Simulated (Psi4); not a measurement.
**BLYP/6-31G(d) (spherical functions) run of C3H7B (SMILES C=CBC)**

What is the energy change on altering one bond length of C3H7B at BLYP/6-31G* (spherical functions)? 

Program for the calculation: Psi4 1.11.

1 further run of the same task is left out (set aside as unsound or not needed).

## Step 1: The system as given

The species is C3H7B (11 atoms), meant as a singlet with charge 0. As SMILES, `C=CBC`. The coordinates come from a PBE0-D4/def2-TZVP relaxation. This is one conformer, not always the lowest.

Bond lengths: C1–C2 1.337 Å, C2–B3 1.544 Å, B3–C4 1.560 Å, C1–H5 1.087 Å, C1–H6 1.087 Å, C2–H7 1.091 Å, B3–H8 1.203 Å, C4–H9 1.098 Å, C4–H10 1.090 Å, C4–H11 1.098 Å. Some angles: C1–C2–B3 121.1°, C2–B3–C4 121.9°, C1–C2–H7 117.6°, B3–C2–H7 121.2°, C2–C1–H5 123.0°, C2–C1–H6 120.6°, C2–B3–H8 116.7°, C4–B3–H8 121.5°, B3–C4–H9 109.7°, B3–C4–H10 115.5°.

## Step 2: Energy and gradient at BLYP/6-31G(d) (spherical functions)

job.in

```
memory 2200 mb

molecule {
  0 1
  C
  C 1 R2
  B 2 R3 1 A3
  C 3 R4 2 A4 1 D4
  H 1 R5 2 A5 3 D5
  H 1 R6 5 A6 2 D6
  H 2 R7 1 A7 6 D7
  H 3 R8 2 A8 7 D8
  H 4 R9 3 A9 8 D9
  H 4 R10 9 A10 3 D10
  H 4 R11 10 A11 9 D11

  R2 = 1.336913
  R3 = 1.544058
  A3 = 121.14888
  R4 = 1.56038
  A4 = 121.8707
  D4 = 179.43695
  R5 = 1.086979
  A5 = 123.02449
  D5 = -179.72302
  R6 = 1.086633
  A6 = 116.42518
  D6 = -179.87537
  R7 = 1.090512
  A7 = 117.61317
  D7 = 179.93623
  R8 = 1.203028
  A8 = 116.65593
  D8 = 179.70962
  R9 = 1.09793
  A9 = 109.73541
  D9 = -122.82646
  R10 = 1.08995
  A10 = 108.39568
  D10 = -126.93287
  R11 = 1.097989
  A11 = 108.38955
  D11 = 112.9385
  symmetry c1
  no_reorient
  no_com
}

set globals {
  puream true
  e_convergence 1e-09
  d_convergence 1e-08
  scf_type pk
  dft_radial_points 99
  dft_spherical_points 590
}

gradient("blyp/6-31G*")
```

Command:

```
$ psi4 -i job.in -o job.out -n 1
```

job.out, cut to the lines that bear on the results:

```text
[...]
  Running in c1 symmetry.
[...]
  Nuclear repulsion =   98.722262806250868
[...]
  Multiplicity = 1
[...]
  Nalpha       = 15
  Nbeta        = 15
[...]
    Number of basis functions: 70
[...]
   @RKS iter   1:  -142.75076039186740   -2.31459e-01   1.34491e-02 ADIIS/DIIS
[...]
   @RKS iter  12:  -143.25611034036564   -3.41061e-13   1.88239e-09 DIIS
[...]
    Orbital Energies [Eh]
    ---------------------
    Doubly Occupied:
       1A     -9.926573     2A     -9.895318     3A     -9.878703
       4A     -6.508966     5A     -0.679662     6A     -0.612570
       7A     -0.508611     8A     -0.426205     9A     -0.375097
      10A     -0.355904    11A     -0.339972    12A     -0.323157
      13A     -0.262574    14A     -0.254415    15A     -0.242315
[...]
  @RKS Final Energy:  -143.25611034036564
   => Energetics <=
    Nuclear Repulsion Energy =             98.7222628062508676
    One-Electron Energy =                -386.3147064358295211
    Two-Electron Energy =                 167.2057743186044263
    DFT Exchange-Correlation Energy =     -22.8694410293914068
    Empirical Dispersion Energy =           0.0000000000000000
    VV10 Nonlocal Energy =                  0.0000000000000000
    Total Energy =                       -143.2561103403656375
[...]
 Multipole Moments:
 ------------------------------------------------------------------------------------
     Multipole            Electronic (a.u.)      Nuclear  (a.u.)        Total (a.u.)
 ------------------------------------------------------------------------------------
 L = 1.  Multiply by 2.5417464519 to convert [e a0] to [Debye]
 Dipole X            :         -0.0191408            0.0222185            0.0030776
 Dipole Y            :          0.3002663            0.0247934            0.3250597
 Dipole Z            :         -1.4074531            1.3290870           -0.0783661
 Magnitude           :                                                    0.3343868
[...]
  -Total Gradient:
     Atom            X                  Y                   Z
    ------   -----------------  -----------------  -----------------
       1       -0.000075544417    -0.001136248546     0.013970784431
       2        0.000012620696     0.002596520370    -0.014592550246
       3        0.000086392490     0.002165146691     0.002869550821
       4       -0.000023538557     0.000630121664    -0.000025406220
       5        0.000022475113    -0.005314979629     0.005095350493
       6        0.000055845242     0.004852168777     0.004313109569
       7       -0.000026433876    -0.006405551195    -0.003285453650
       8       -0.000004474435     0.002646844725     0.001394148136
       9        0.005456239254    -0.003241670167    -0.003185767615
      10       -0.000000092495     0.006384666992    -0.003461484376
      11       -0.005503352365    -0.003176110468    -0.003094299313
[...]
```

Run time: 24 s. Hardware: 1 thread of Intel Xeon Platinum 8259CL at 2.50GHz (Skylake/Cascade Lake), shared host; peak memory 1.4 GiB.

## Step 3: The distorted shape: the energy at BLYP/6-31G(d) (spherical functions)

c3h7b.xyz

```xyz
11
C3H7B
C     -1.765140     0.363114     1.124567
C     -0.896740    -0.158386     0.252067
B      0.602860     0.205914     0.303067
C      1.633060    -0.402586    -0.698533
H     -2.825640     0.124714     1.119267
H     -1.429740     1.059014     1.888767
H     -1.285040    -0.852486    -0.494033
H      0.940560     0.983914     1.156267
H      1.279900    -0.144300    -1.882900
H      2.664160    -0.074386    -0.567733
H      1.607760    -1.498486    -0.635733
```

c3h7b.py

```python
import psi4

psi4.set_memory(2200000000)
psi4.set_num_threads(1)
psi4.set_output_file('psi4.out', False)

with open('c3h7b.xyz') as f:
    atoms = ''.join(f.readlines()[2:])
mol = psi4.geometry('0 1\n' + atoms + 'symmetry c1')

psi4.set_options({
    'basis': '6-31G*',
    'puream': True,
    'e_convergence': 1e-09,
    'd_convergence': 1e-08,
    'scf_type': 'pk',
    'dft_radial_points': 99,
    'dft_spherical_points': 590,
})

result, w = psi4.energy('blyp', return_wfn=True)
psi4.oeprop(w, 'MULLIKEN_CHARGES', 'QUADRUPOLE', 'WIBERG_LOWDIN_INDICES')
print('E =', round(result, 9))
for k, v in sorted(psi4.core.scalar_variables().items()):
    print(f'{k:45s} {v:18.10f}')
```

Command:

```
$ python c3h7b.py
```

psi4.out, cut to the lines that bear on the results:

```text
[...]
  Running in c1 symmetry.
[...]
  Nuclear repulsion =   98.188331170126943
[...]
  Multiplicity = 1
[...]
  Nalpha       = 15
  Nbeta        = 15
[...]
    Number of basis functions: 70
[...]
   @RKS iter   1:  -142.74166082934397   -2.67579e-01   1.33414e-02 ADIIS/DIIS
[...]
   @RKS iter  12:  -143.24648548428232   -2.18847e-12   6.40142e-09 DIIS
[...]
    Orbital Energies [Eh]
    ---------------------
    Doubly Occupied:
       1A     -9.926391     2A     -9.895292     3A     -9.894723
       4A     -6.509924     5A     -0.679504     6A     -0.604042
       7A     -0.508128     8A     -0.426009     9A     -0.375282
      10A     -0.355543    11A     -0.329658    12A     -0.320095
      13A     -0.263723    14A     -0.254516    15A     -0.241832
[...]
  @RKS Final Energy:  -143.24648548428232
   => Energetics <=
    Nuclear Repulsion Energy =             98.1883311701269434
    One-Electron Energy =                -385.2726412146085977
    Two-Electron Energy =                 166.6574552469616037
    DFT Exchange-Correlation Energy =     -22.8196306867622916
    Empirical Dispersion Energy =           0.0000000000000000
    VV10 Nonlocal Energy =                  0.0000000000000000
    Total Energy =                       -143.2464854842823172
[...]
 Multipole Moments:
 ------------------------------------------------------------------------------------
     Multipole            Electronic (a.u.)      Nuclear  (a.u.)        Total (a.u.)
 ------------------------------------------------------------------------------------
 L = 1.  Multiply by 2.5417464519 to convert [e a0] to [Debye]
 Dipole X            :         -1.0817755            0.8102135           -0.2715619
 Dipole Y            :          0.3700994           -0.5200830           -0.1499836
 Dipole Z            :          0.9441240           -0.9929732           -0.0488491
 Magnitude           :                                                    0.3140497
 L = 2.  Multiply by 1.3450342976 to convert [e a0^2] to [Debye ang]
 Quadrupole XX       :       -250.9462250          232.3572651          -18.5889599
 Quadrupole XY       :         31.6991515          -32.1405144           -0.4413629
[...]
```

Standard output:

```text
E = -143.246485484
CURRENT ENERGY                                   -143.2464854843
CURRENT REFERENCE ENERGY                         -143.2464854843
DD SOLVATION ENERGY                                 0.0000000000
DFT FUNCTIONAL TOTAL ENERGY                      -143.2464854843
DFT TOTAL ENERGY                                 -143.2464854843
DFT VV10 ENERGY                                     0.0000000000
DFT XC ENERGY                                     -22.8196306868
GRID ELECTRONS ALPHA                               14.9999989567
GRID ELECTRONS BETA                                14.9999989567
GRID ELECTRONS TOTAL                               29.9999979134
NUCLEAR REPULSION ENERGY                           98.1883311701
ONE-ELECTRON ENERGY                              -385.2726412146
PCM POLARIZATION ENERGY                             0.0000000000
PE ENERGY                                           0.0000000000
SCF ITERATION ENERGY                             -143.2464854843
SCF ITERATIONS                                     12.0000000000
SCF TOTAL ENERGY                                 -143.2464854843
TWO-ELECTRON ENERGY                               166.6574552470
XC GRID RADIAL POINTS                              99.0000000000
XC GRID SPHERICAL POINTS                          590.0000000000
XC GRID TOTAL POINTS                           605084.0000000000
```

Wall time 19 s (1 thread of Intel Xeon Platinum 8259CL at 2.50GHz (Skylake/Cascade Lake), shared host); peak memory 1.3 GiB.

## Step 4: Outcome

At BLYP/6-31G* (spherical functions):

| quantity | value |
| --- | --- |
| first shape: total energy | -143.25611 Eh |
| first shape: dipole moment | 0.85 D |
| first shape: HOMO energy | -6.59 eV |
| first shape: LUMO energy | -2.01 eV |
| first shape: HOMO–LUMO gap | 4.58 eV |
| first shape: largest force on an atom | 0.762 eV/Å |
| distorted shape: total energy | -143.24649 Eh |
| distorted shape: dipole moment | 0.80 D |
| distorted shape: HOMO energy | -6.58 eV |
| distorted shape: LUMO energy | -2.03 eV |
| distorted shape: HOMO–LUMO gap | 4.55 eV |
| energy change with the C4–H9 bond stretched from 1.098 to 1.263 Å | 0.262 eV |

**Reading.** With the C4–H9 bond stretched from 1.098 to 1.263 Å the energy rises by 0.26 eV (6.0 kcal/mol). The first shape isn't relaxed at this level, so the change isn't measured from a minimum. The largest force (first shape) is 0.76 eV/Å: the shape isn't a stationary point for this species at this level. Mulliken charges (distorted shape) run from -0.50 on C4 to +0.14 on H11.
